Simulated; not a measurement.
CH4Cl2GeS, SMILES [SH][GeH2][CH](Cl)Cl, a rigid torsion scan

Run with the DFT code, driven from Python.

`run_torsion.py`
```python
"""Energy of CH4Cl2GeS as one group turns about a bond."""

import logging
import sys

import dft as az
from ase import Atoms

logging.basicConfig(stream=sys.stdout, format="[%(levelname)s] %(message)s")
logger = logging.getLogger("dft_job")
logger.setLevel(logging.INFO)


def main() -> None:
    atoms = Atoms(["S", "Ge", "C", "Cl", "Cl", "H", "H", "H", "H"], positions=[
        [-0.8616, -0.1923, -2.1216],
        [0.1915, -0.8448, -0.3362],
        [0.4264, 0.6396, 0.8862],
        [-1.0444, 1.2592, 1.4444],
        [1.3531, 1.9356, 0.0677],
        [-2.0491, 0.194, -1.3752],
        [1.603, -1.396, -0.762],
        [-0.5755, -1.9439, 0.3615],
        [1.0451, 0.3023, 1.8182],
    ])

    # relax first, so that the scan starts from a minimum
    first = az.Crystal.molecule_from_ase(atoms).calculation()
    first = first.basis(gaussian="def2-SVP").functional("b3lyp")
    first = first.relax(force_tolerance=0.02, max_steps=80)
    atoms.positions = first.run(threads=1).report["positions_ang"]

    start = atoms.get_dihedral(2, 1, 0, 5)
    energies = {}
    for turn in range(0, 360, 40):
        turned = atoms.copy()
        turned.set_dihedral(2, 1, 0, 5, start + turn, indices=[0, 5])
        calculation = (
            az.Crystal.molecule_from_ase(turned).calculation()
            .basis(gaussian="def2-SVP")
            .functional("b3lyp")
        )
        energies[round((start + turn) % 360)] = calculation.run(threads=1).report["free_energy_ev"]
    floor = min(energies.values())
    logger.info("dihedral C2-Ge1-S0-H5 (deg)   E - E(min) (eV)")
    for angle, e in sorted(energies.items()):
        logger.info(f"{angle:8d} {(e - floor):14.3f}  " + "#" * int(30 * (e - floor) / max(max(energies.values()) - floor, 1e-9)))


if __name__ == "__main__":
    main()
```

```console
$ python run_torsion.py
[INFO] dihedral C2-Ge1-S0-H5 (deg)   E - E(min) (eV)
[INFO]       20          0.060  #################
[INFO]       60          0.034  #########
[INFO]      100          0.043  ############
[INFO]      140          0.076  #####################
[INFO]      180          0.104  ##############################
[INFO]      220          0.094  ###########################
[INFO]      260          0.038  ###########
[INFO]      300          0.000
[INFO]      340          0.036  ##########
```

Caveats:
- The scan is rigid and the energies are electronic, in a modest basis. With rigid groups the curve can differ much from the relaxed path, the start wasn't checked as a minimum of this torsion, and equivalent turns needn't return to the same energy.
- b3lyp holds the VWN-RPA fit, as in Gaussian; the form of ORCA and Turbomole is b3lyp5.
- Wall time of the script: 110 s on 1 thread of Arm Neoverse V1 (shared host), peak memory 0.41 GiB.
